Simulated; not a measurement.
# ErH4: properties of a relaxed candidate

Aim: for this structure of ErH4, compute bands, density of states and charges.

Program: an electronic-structure code. Level of theory: DFT PBE, scalar-relativistic, plane waves, PAW; 4f electrons in the core of a trivalent norm-conserving potential. These are calculated values, not measurements.

3 further runs of the same task are left out: 2 that didn't finish, 1 set aside as unsound or not needed. Runs told in other sessions of the task aren't counted.

### 1 The starting structure

The structure is tetragonal, space group I4/mmm (No. 139). Conventional cell: a = 3.557 Å, b = 3.557 Å, c = 5.727 Å, α = 90.00°, β = 90.00°, γ = 90.00°. Er (site symmetry 4/mmm) is surrounded by 18 H at 2.28 to 2.56 Å. Around H (site symmetry -4m2) lie 4 H at 2.02 Å and 4 Er at 2.28 Å. H (site symmetry 4mm) has 1 H at 0.95 Å in its first shell of neighbours.

Structure file:

```
CELL_PARAMETERS angstrom
-1.77831 1.77831 2.86337
1.77831 -1.77831 2.86337
1.77831 1.77831 -2.86337
ATOMIC_POSITIONS crystal
Er 0.00000 0.00000 0.00000
H 0.75000 0.25000 0.50000
H 0.25000 0.75000 0.50000
H 0.41694 0.41694 0.00000
H 0.58306 0.58306 0.00000
```

It is the end of an earlier relaxation with the same method, from a database cell with other species swapped in; it is a trial structure. At a tolerance of 0.05 Å it has space group I4/mmm (No. 139); it has 7.24 Å³/atom, an uncorrected energy of -0.11 eV/atom over the elements.

### 2 Static run: bands, density of states and charges

Contents of input.yaml:

```yaml
crystal:
  lattice:
    - [-1.7783095753, 1.7783095753, 2.8633720733]
    - [1.7783095753, -1.7783095753, 2.8633720733]
    - [1.7783095753, 1.7783095753, -2.8633720733]
  atoms:
    - { symbol: Er, position: [0.0, 0.0, 0.0] }
    - { symbol: H, position: [0.75, 0.25, 0.5] }
    - { symbol: H, position: [0.25, 0.75, 0.5] }
    - { symbol: H, position: [0.4169425838, 0.4169425838, 0.0] }
    - { symbol: H, position: [0.5830574162, 0.5830574162, 0.0] }
basis:
  ecutwfc: 770
kpoints:
  mp_grid: { grid: [14, 14, 14] }
  band_path:
    path:
      - [[0.0, 0.0, 0.0], [0.0, 0.0, 0.5], [0.25, 0.25, 0.25], [0.0, 0.5, 0.0], [0.0, 0.0, 0.0], [0.5, 0.5, -0.5], [0.34642711, 0.65357289, -0.34642711]]
      - [[-0.34642711, 0.34642711, 0.34642711], [0.0, 0.0, 0.0]]
      - [[0.0, 0.0, 0.5], [-0.19285423, 0.19285423, 0.5]]
      - [[0.5, 0.5, -0.19285423], [0.5, 0.5, -0.5]]
    npoints: 14
hamiltonian:
  xc: pbe
  pseudopotentials:
    kind: paw
    paw: { Er: "pseudopotentials/pbe/nc/lanthanide_3plus/Er.nc.paw" }
scf:
  occupations: { method: gaussian, width: 0.1 }
  n_extra_bands: 12
output:
  forces: true
  stress: true
  eigenvalues: true
  populations: true
  dos: { projected: true, de: 0.02, nscf_kmesh: { grid: [17, 17, 17] } }
  bader: true
```

Launch:

```sh
$ dft run input.yaml --threads 1 --pin off --max-ram 2560MiB --backend cpu --events-out ev --progress --plain --runs-dir out
```

Log:

```text
Error: output.bader: true with hamiltonian.pseudopotentials: <unaugmented record beside PAW files> — this reads the all-electron partial waves of every species, and a norm-conserving record has none; drop the request, or put every species on PAW files
```

Wall time 0.04 s (1 thread of Arm Neoverse V2, shared host); peak memory 0.062 GiB.

The program refused the input.

### 3 Bands, states and charges

Edit input.yaml of step 2 so:

```diff
@@ -15,9 +15,2 @@
   mp_grid: { grid: [14, 14, 14] }
-  band_path:
-    path:
-      - [[0.0, 0.0, 0.0], [0.0, 0.0, 0.5], [0.25, 0.25, 0.25], [0.0, 0.5, 0.0], [0.0, 0.0, 0.0], [0.5, 0.5, -0.5], [0.34642711, 0.65357289, -0.34642711]]
-      - [[-0.34642711, 0.34642711, 0.34642711], [0.0, 0.0, 0.0]]
-      - [[0.0, 0.0, 0.5], [-0.19285423, 0.19285423, 0.5]]
-      - [[0.5, 0.5, -0.19285423], [0.5, 0.5, -0.5]]
-    npoints: 14
 hamiltonian:
@@ -36,2 +29,6 @@
   dos: { projected: true, de: 0.02, nscf_kmesh: { grid: [17, 17, 17] } }
-  bader: true
+  bader: false
+  write_density: true
+  write_potential: true
+  elf: true
+  volumetric_format: npy
```

Launch:

```sh
$ dft run input.yaml --threads 1 --pin off --max-ram 2560MiB --backend cpu --events-out ev --progress --plain --runs-dir out
```

Log:

```text
Warning: RAYON_NUM_THREADS=1 ignored (pool sized by the plan → 1); use --threads N
Er: read from a norm-conserving record beside PAW files; such a site has no one-centre terms, and under a hybrid no exact exchange with its core (scaled_semilocal), whatever hamiltonian.pseudopotentials.frozen_core_exchange says
scf.n_extra_bands = 12 over 8 filled bands (N_el = 15.0): the run solves 20 bands
Engine: dft, aarch64-unknown-linux-gnu
Pseudopotentials: kind: paw
Pseudopotential: Er, nc, valence charge 11, recommended cutoff 761.918815 eV (normal), <dir>
Pseudopotential: H, paw, valence charge 1, recommended cutoff 420 eV (normal), H.paw
Functional definition: PBE
  parameter kappa = 0.804
  parameter beta = 0.06672455060314922
  exchange = pbe_x(kappa = kappa, mu = beta*pi^2/3)
  correlation = pbe_c(beta = beta)
Crystal: 5 atoms, lattice volume = 36.220 Å³
Basis set: ecut = 770 eV, 1785 PW (Γ), exchange–correlation on 72×72×72 points (8 copies of the dense FFT grid, shifted against one another)
Bands: 20, of which v1, the nominal top of the filled ones, is band 8 counted from 1 (7 counted from 0)
Symmetry: 16 space group operations
Space group: I4/mmm (ITA 139), of the structure as read, at distance tolerance 3.3e-5 Å
k-points: 244 of 2744
Non-local potential: Er, projectors of the file, l = 0: 2, l = 1: 2, l = 2: 2, l = 3: 1
Non-local potential: H, projectors of the file, l = 0: 2, l = 1: 1
PAW form: soft (Blöchl's): semilocal exchange-correlation on the pseudo side does not see the compensation charge
PAW one-centre angular grid: H, 110 points (default); XC on 64 Gauss nodes
Initial density: superposition of atomic densities (chi_scale 0.1, normalization cell, long waves kept (reshape's long-wave potential 0.00 eV rms))
Initial wavefunctions: pseudopotential atomic-orbital guess
Functional: x = pbe(κ = 0.804, μ = 0.2195149727645171), c = pbe(β = 0.06672455060314922)
SCF iter   1: F=—  HF=-1292.924089 eV  |F-HF|=—  |Δ(HF+E_count)|=         —  Δρ=6.86e-2  dr2=1.57e0  ethr=3.10e-3  ⟨swp⟩=5.1  Hψ=22601  notcnv=0  defer=516
preconditioner: auto → Kerker (q_TF=auto, 2.355 Å⁻¹)  [metal: Δε(μ)=0.037 eV  Ē_g=15.491 eV  σ=0.100 eV  W_gap=0.20  n_scr=10 (ndim 8)  ℏωp=16.3 eV  f_vac=0.000  D(μ)=0.68/eV (n_scr^D=0)]
SCF iter   2: F=—  HF=-1292.574166 eV  |F-HF|=—  |Δ(HF+E_count)|=   3.50e-1  Δρ=3.71e-2  dr2=4.93e-1  ethr=3.10e-3  ⟨swp⟩=2.0  Hψ=8363  notcnv=0  defer=1145
SCF iter   3: F=—  HF=-1292.425792 eV  |F-HF|=—  |Δ(HF+E_count)|=   1.48e-1  Δρ=4.80e-3  dr2=2.85e-3  ethr=3.10e-3  ⟨swp⟩=3.4  Hψ=7056  notcnv=0  defer=1145
SCF iter   4: F=—  HF=-1292.428424 eV  |F-HF|=—  |Δ(HF+E_count)|=   2.63e-3  Δρ=8.47e-4  dr2=2.57e-4  ethr=1.90e-5  ⟨swp⟩=2.5  Hψ=6376  notcnv=0  defer=1151
SCF iter   5: F=—  HF=-1292.428402 eV  |F-HF|=—  |Δ(HF+E_count)|=   2.20e-5  Δρ=1.04e-4  dr2=2.25e-6  ethr=1.72e-6  ⟨swp⟩=2.3  Hψ=4524  notcnv=0  defer=1151
SCF iter   6: F=—  HF=-1292.428404 eV  |F-HF|=—  |Δ(HF+E_count)|=   1.99e-6  Δρ=1.59e-5  dr2=7.85e-8  ethr=6.67e-10  ⟨swp⟩=14.1  Hψ=35407  notcnv=0
SCF iter   7: F=-1292.428404 eV  HF=-1292.428404 eV  |F-HF|=1.84e-10  |Δ(HF+E_count)|=   2.45e-8  Δρ=2.46e-6  dr2=1.52e-9  ethr=5.23e-10  ⟨swp⟩=5.6  Hψ=18314  notcnv=0
SCF 1 converged in 7 iterations: F = -1292.428404 eV  dr2 = 1.52e-9
NSCF: frozen V_eff on 405 k-points
SCF converged after 7 iterations
Free energy (F): -1292.428404 eV
Harris-Foulkes:  -1292.428404 eV  (|F-HF|=1.84e-10)
Internal energy: -1292.424388 eV  (E = F + TS)
E sigma→0 (E₀):  -1292.426396 eV
Entropy (-TS):   -0.004016 eV (-0.803 meV/atom)
Fermi energy:    10.939815 eV
--- Per-component energies (eV) ---
  E_band       = -133.624907
  E_kinetic    = 360.729560
  E_local      = -554.802598  (includes V_loc(G=0)·N_el)
  E_nonlocal   = -0.432381
  E_hartree    = 160.213582
  E_xc         = -351.657157
  E_vxc        = -257.128564  (∫ρ·V_xc dr)
  E_paw        = -1.950194  (= ΣΔE_a)
  E_vpaw       = -2.417657  (= ΣTr[D̂ρ^β])
  E_aug_tail   = 0.000023  (compensation charges beyond the density's cutoff)
  E_ewald      = -904.525224
  E_smearing   = -0.004016  (= −TS)
  E_closure    = -0.000000  (closes the sum)
  Σ components = -1292.428404   (vs F -1292.428404, Δ=0.00e0)
--- Forces (eV/Å), atoms counted from 1 ---
  atom   1  Er     0.00000000     0.00000000     0.00000000
  atom   2  H     -0.00000000     0.00000000     0.00000000
  atom   3  H     -0.00000000    -0.00000000     0.00000000
  atom   4  H      0.00000000    -0.00000000     0.00687590
  atom   5  H      0.00000000    -0.00000000    -0.00687590
  max |Σ_I F_I| component: 1.73e-18 eV/Å
--- Stress (GPa, compression-positive) ---
        0.012103       0.000000       0.000000
        0.000000       0.012103      -0.000000
        0.000000      -0.000000       0.027845
  P = ⅓ Tr σ = 0.0174 GPa (0.174 kbar)
--- Band table (eV; the first three rows and the last of 244) ---
  k-point 0: bands = ["-40.7151", "-14.4341", "-14.4341", "-14.3397", "-1.2343", "8.3731", "9.0367", "10.6553", "11.5457", "11.5457", "13.0044", "13.2932", "14.3750", "19.5968", "19.5968", "26.0411", "26.0445", "28.2089", "28.2089", "29.7258"]
  k-point 1: bands = ["-40.7132", "-14.4606", "-14.4462", "-14.3448", "-1.0885", "8.2745", "8.4285", "10.7542", "11.2667", "12.3261", "12.8259", "13.8031", "14.1089", "19.7364", "20.6016", "24.9385", "25.3208", "28.2738", "28.5756", "29.2331"]
  k-point 2: bands = ["-40.7080", "-14.5317", "-14.4799", "-14.3591", "-0.6801", "7.4188", "7.8900", "10.8746", "11.0519", "12.4369", "13.8390", "14.0441", "14.8343", "20.0763", "22.2627", "23.2908", "24.2568", "26.9303", "28.4709", "29.0289"]
  k-point 243: bands = ["-40.6934", "-14.7416", "-14.5241", "-14.5241", "1.2246", "4.4789", "5.5538", "14.5732", "15.3407", "15.5351", "15.5351", "15.6409", "15.6409", "16.1480", "18.4358", "18.4425", "28.2514", "28.2746", "28.2746", "28.2952"]
--- Löwdin populations: 5 sites ---
  site symbol       q [e]
     0     Er     10.6784
     1      H      1.1558
     2      H      1.1558
     3      H      0.9796
     4      H      0.9796
  spilling = 0.003385 (of n_electrons = 15.000000)
```

It took 44 s on 1 thread of Arm Neoverse V2, shared host; peak memory 0.67 GiB.

Per atom:

```
atom  Löwdin electrons
 Er1             10.68
  H2              1.16
  H3              1.16
  H4              0.98
  H5              0.98
```

Counts of states by energy window (eV from the Fermi level), total and by projection:

| from | to | total | Er 6s | Er 5d | H 1s |
| --- | --- | --- | --- | --- | --- |
| -8 | -7 | 0.10 | 0.01 | 0.05 | 0.04 |
| -7 | -6 | 1.15 | 0.05 | 0.45 | 0.62 |
| -6 | -5 | 1.12 | 0.03 | 0.43 | 0.64 |
| -5 | -4 | 1.09 | 0.04 | 0.32 | 0.70 |
| -4 | -3 | 0.48 | 0.02 | 0.09 | 0.36 |
| -3 | -2 | 0.05 | 0.00 | 0.01 | 0.04 |
| -2 | -1 | 0.12 | 0.01 | 0.07 | 0.04 |
| -1 | 0 | 0.87 | 0.02 | 0.57 | 0.26 |
| 0 | 1 | 1.09 | 0.07 | 0.79 | 0.18 |
| 1 | 2 | 1.56 | 0.10 | 1.13 | 0.23 |
| 2 | 3 | 1.48 | 0.13 | 0.99 | 0.25 |
| 3 | 4 | 2.29 | 0.23 | 1.62 | 0.29 |
| 4 | 5 | 1.86 | 0.22 | 1.05 | 0.45 |
| 5 | 6 | 1.44 | 0.24 | 0.69 | 0.34 |

A further 10 or so states lie below the table's range.

Axes a, b and c in the maps are those of this run's conventional cell (a, b, c = 3.557, 3.557, 5.727 Å).

Density in a lattice plane of the grid's cell (edges 3.56 and 5.73 Å, at 0.000 of the third edge), which holds Er and H.

Values in e/Å³, 12 rows by 8 columns:
```
3.05 2.48 0.59 0.18 0.18 0.18 0.59 2.48
0.73 0.44 0.22 0.34 0.54 0.34 0.22 0.44
0.20 0.17 0.20 0.59 1.73 0.59 0.20 0.17
0.43 0.27 0.18 0.32 0.54 0.32 0.18 0.27
1.66 0.54 0.17 0.15 0.18 0.15 0.17 0.54
1.06 0.52 0.16 0.11 0.11 0.11 0.16 0.52
1.66 0.54 0.17 0.15 0.18 0.15 0.17 0.54
0.43 0.27 0.18 0.32 0.54 0.32 0.18 0.27
0.20 0.17 0.20 0.59 1.73 0.59 0.20 0.17
0.73 0.44 0.22 0.34 0.54 0.34 0.22 0.44
3.05 2.48 0.59 0.18 0.18 0.18 0.59 2.48
1.04 3.06 1.09 0.17 0.11 0.17 1.09 3.06
```
Columns run along the first of these edges and rows up along the second, over one cell in 8 and 12 even steps from the bottom left corner. Atoms in the plane (fractional): Er at (0.00, 0.00), H at (0.50, 0.75), H at (0.50, 0.25), H at (0.00, 0.42), H at (0.00, 0.58).

ELF in the same plane.

Ten even steps from '0' (0.02) to '9' (1.00):
```
35873112113785
88841146411588
76411589851146
21014899984101
21125999995211
65325899985235
98623689863268
99832356532389
99841122211489
99841111111489
99841122211489
99832356532389
98623689863268
65325899985235
21125999995211
21014899984101
76411589851146
88851146411488
35873112113785
02784111114872
```
Columns run along the first of these edges and rows up along the second, over one cell in 14 and 20 even steps from the bottom left corner. Atoms in the plane (fractional): Er at (0.00, 0.00), H at (0.50, 0.75), H at (0.50, 0.25), H at (0.00, 0.42), H at (0.00, 0.58).

Both are smooth fields of the valence electrons: close to the nuclei they are not physical.

Outside the cores ELF peaks at 1.00 at H.

### 4 Changing settings: accuracy high

Edit input.yaml of step 3 so:

```diff
@@ -22,13 +22,6 @@
   occupations: { method: gaussian, width: 0.1 }
-  n_extra_bands: 12
 output:
   forces: true
+  eigenvalues: true
   stress: true
-  eigenvalues: true
-  populations: true
-  dos: { projected: true, de: 0.02, nscf_kmesh: { grid: [17, 17, 17] } }
-  bader: false
-  write_density: true
-  write_potential: true
-  elf: true
-  volumetric_format: npy
+accuracy: high
```

Launch:

```sh
$ dft run input.yaml --threads 1 --pin off --max-ram 2560MiB --backend cpu --events-out ev --progress --plain --runs-dir out
```

Log:

```text
Warning: RAYON_NUM_THREADS=1 ignored (pool sized by the plan → 1); use --threads N
Er: read from a norm-conserving record beside PAW files; such a site has no one-centre terms, and under a hybrid no exact exchange with its core (scaled_semilocal), whatever hamiltonian.pseudopotentials.frozen_core_exchange says
Engine: dft, aarch64-unknown-linux-gnu
Pseudopotentials: kind: paw
Pseudopotential: Er, nc, valence charge 11, recommended cutoff 761.918815 eV (normal), <dir>
Pseudopotential: H, paw, valence charge 1, recommended cutoff 420 eV (normal), H.paw
Functional definition: PBE
  parameter kappa = 0.804
  parameter beta = 0.06672455060314922
  exchange = pbe_x(kappa = kappa, mu = beta*pi^2/3)
  correlation = pbe_c(beta = beta)
Crystal: 5 atoms, lattice volume = 36.220 Å³
Basis set: ecut = 770 eV, 1785 PW (Γ), exchange–correlation on 90×90×90 points (8 copies of the dense FFT grid, shifted against one another)
Bands: 13, of which v1, the nominal top of the filled ones, is band 8 counted from 1 (7 counted from 0)
Symmetry: 16 space group operations
Space group: I4/mmm (ITA 139), of the structure as read, at distance tolerance 3.3e-5 Å
k-points: 244 of 2744
Non-local potential: Er, projectors of the file, l = 0: 2, l = 1: 2, l = 2: 2, l = 3: 1
Non-local potential: H, projectors of the file, l = 0: 2, l = 1: 1
PAW form: soft (Blöchl's): semilocal exchange-correlation on the pseudo side does not see the compensation charge
PAW one-centre angular grid: H, 110 points (default); XC on 64 Gauss nodes
Initial density: superposition of atomic densities (chi_scale 0.1, normalization cell, long waves kept (reshape's long-wave potential 0.00 eV rms))
Initial wavefunctions: pseudopotential atomic-orbital guess
Functional: x = pbe(κ = 0.804, μ = 0.2195149727645171), c = pbe(β = 0.06672455060314922)
SCF iter   1: F=—  HF=-1292.923942 eV  |F-HF|=—  |Δ(HF+E_count)|=         —  Δρ=6.87e-2  dr2=1.57e0  ethr=3.10e-3  ⟨swp⟩=5.1  Hψ=15939  notcnv=0
preconditioner: auto → Kerker (q_TF=auto, 2.355 Å⁻¹)  [metal: Δε(μ)=0.037 eV  Ē_g=10.122 eV  σ=0.100 eV  W_gap=0.20  n_scr=10 (ndim 8)  ℏωp=16.3 eV  f_vac=0.000  D(μ)=0.68/eV (n_scr^D=0)]
SCF iter   2: F=—  HF=-1292.573558 eV  |F-HF|=—  |Δ(HF+E_count)|=   3.50e-1  Δρ=3.71e-2  dr2=4.93e-1  ethr=3.10e-3  ⟨swp⟩=2.1  Hψ=6177  notcnv=0  defer=258
SCF iter   3: F=—  HF=-1292.425423 eV  |F-HF|=—  |Δ(HF+E_count)|=   1.48e-1  Δρ=4.84e-3  dr2=2.88e-3  ethr=3.10e-3  ⟨swp⟩=2.6  Hψ=4868  notcnv=0  defer=258
SCF iter   4: F=—  HF=-1292.428421 eV  |F-HF|=—  |Δ(HF+E_count)|=   3.00e-3  Δρ=8.28e-4  dr2=2.23e-4  ethr=1.92e-5  ⟨swp⟩=2.6  Hψ=5534  notcnv=0  defer=251
SCF iter   5: F=—  HF=-1292.428402 eV  |F-HF|=—  |Δ(HF+E_count)|=   1.91e-5  Δρ=1.12e-4  dr2=3.06e-6  ethr=1.49e-6  ⟨swp⟩=2.2  Hψ=3828  notcnv=0  defer=251
SCF iter   6: F=—  HF=-1292.428404 eV  |F-HF|=—  |Δ(HF+E_count)|=   1.92e-6  Δρ=2.05e-5  dr2=1.34e-7  ethr=2.04e-8  ⟨swp⟩=2.3  Hψ=4856  notcnv=0  defer=249
iter 7 met the thresholds in force, and the SCF goes on for the forces or the stress (scf.convergence.dr2_threshold)
SCF iter   7: F=-1292.428404 eV  HF=-1292.428404 eV  |F-HF|=7.71e-10  |Δ(HF+E_count)|=   1.61e-8  Δρ=3.60e-6  dr2=3.27e-9  ethr=6.67e-10  ⟨swp⟩=10.0  Hψ=15514  notcnv=0
SCF iter   8: F=—  HF=-1292.428404 eV  |F-HF|=—  |Δ(HF+E_count)|=  1.84e-10  Δρ=6.19e-7  dr2=1.04e-10  ethr=2.18e-11  ⟨swp⟩=2.7  Hψ=4396  notcnv=0
SCF iter   9: F=-1292.428404 eV  HF=-1292.428404 eV  |F-HF|=9.09e-13  |Δ(HF+E_count)|=  5.18e-11  Δρ=1.08e-7  dr2=1.91e-12  ethr=1.00e-12  ⟨swp⟩=4.4  Hψ=9737  notcnv=0
SCF 1 converged in 9 iterations: F = -1292.428404 eV  dr2 = 1.91e-12
SCF converged after 9 iterations
Free energy (F): -1292.428404 eV
Harris-Foulkes:  -1292.428404 eV  (|F-HF|=9.09e-13)
Internal energy: -1292.424388 eV  (E = F + TS)
E sigma→0 (E₀):  -1292.426396 eV
Entropy (-TS):   -0.004016 eV (-0.803 meV/atom)
Fermi energy:    10.939819 eV
--- Per-component energies (eV) ---
  E_band       = -133.624640
  E_kinetic    = 360.729425
  E_local      = -554.802318  (includes V_loc(G=0)·N_el)
  E_nonlocal   = -0.432368
  E_hartree    = 160.213395
  E_xc         = -351.657124
  E_vxc        = -257.128529  (∫ρ·V_xc dr)
  E_paw        = -1.950198  (= ΣΔE_a)
  E_vpaw       = -2.417660  (= ΣTr[D̂ρ^β])
  E_aug_tail   = 0.000023  (compensation charges beyond the density's cutoff)
  E_ewald      = -904.525224
  E_smearing   = -0.004016  (= −TS)
  E_closure    = 0.000000  (closes the sum)
  Σ components = -1292.428404   (vs F -1292.428404, Δ=0.00e0)
--- Forces (eV/Å), atoms counted from 1 ---
  atom   1  Er     0.00000000     0.00000000    -0.00000000
  atom   2  H     -0.00000000    -0.00000000     0.00000000
  atom   3  H     -0.00000000    -0.00000000     0.00000000
  atom   4  H      0.00000000     0.00000000     0.00688735
  atom   5  H      0.00000000     0.00000000    -0.00688735
  max |Σ_I F_I| component: 3.47e-18 eV/Å
--- Stress (GPa, compression-positive) ---
        0.012054       0.000000       0.000000
        0.000000       0.012054      -0.000000
        0.000000      -0.000000       0.027882
  P = ⅓ Tr σ = 0.0173 GPa (0.173 kbar)
--- Band table (eV; the first three rows and the last of 244) ---
  k-point 0: bands = ["-40.7150", "-14.4341", "-14.4341", "-14.3397", "-1.2343", "8.3731", "9.0367", "10.6553", "11.5457", "11.5457", "13.0044", "13.2932", "14.3750"]
  k-point 1: bands = ["-40.7132", "-14.4606", "-14.4462", "-14.3448", "-1.0885", "8.2745", "8.4285", "10.7542", "11.2667", "12.3261", "12.8259", "13.8031", "14.1089"]
  k-point 2: bands = ["-40.7080", "-14.5317", "-14.4798", "-14.3590", "-0.6801", "7.4188", "7.8900", "10.8746", "11.0519", "12.4369", "13.8390", "14.0442", "14.8343"]
  k-point 243: bands = ["-40.6934", "-14.7415", "-14.5241", "-14.5241", "1.2246", "4.4789", "5.5538", "14.5731", "15.3407", "15.5352", "15.5352", "15.6409", "15.6409"]
```

Wall time 16 s (1 thread of Arm Neoverse V2, shared host); peak memory 0.52 GiB.

```
    run     ending  energy change  pressure (GPa)  gap (eV)  force (eV/Å)  cycles  time
 step 3  converged              0             0.0      0.00          0.01       7  44 s
variant  converged   0.0 meV/atom             0.0      0.00          0.01       9  16 s
```

The changed input (accuracy level) leaves the energy the same to the digits printed.

### 5 What came out

```
                 quantity                 value
                      gap          none (metal)
states at the Fermi level  0.98 per eV per cell
```

What this shows: It comes out metallic. Of the projected weight within 0.25 eV of the Fermi level, the largest part is Er 5d (69 %) and H 1s (28 %). Spin-orbit coupling is left out, which matters for the bands of Er. The lanthanide's 4f electrons sit in the core of its potential, so it is trivalent by construction and shows no f bands or moments.

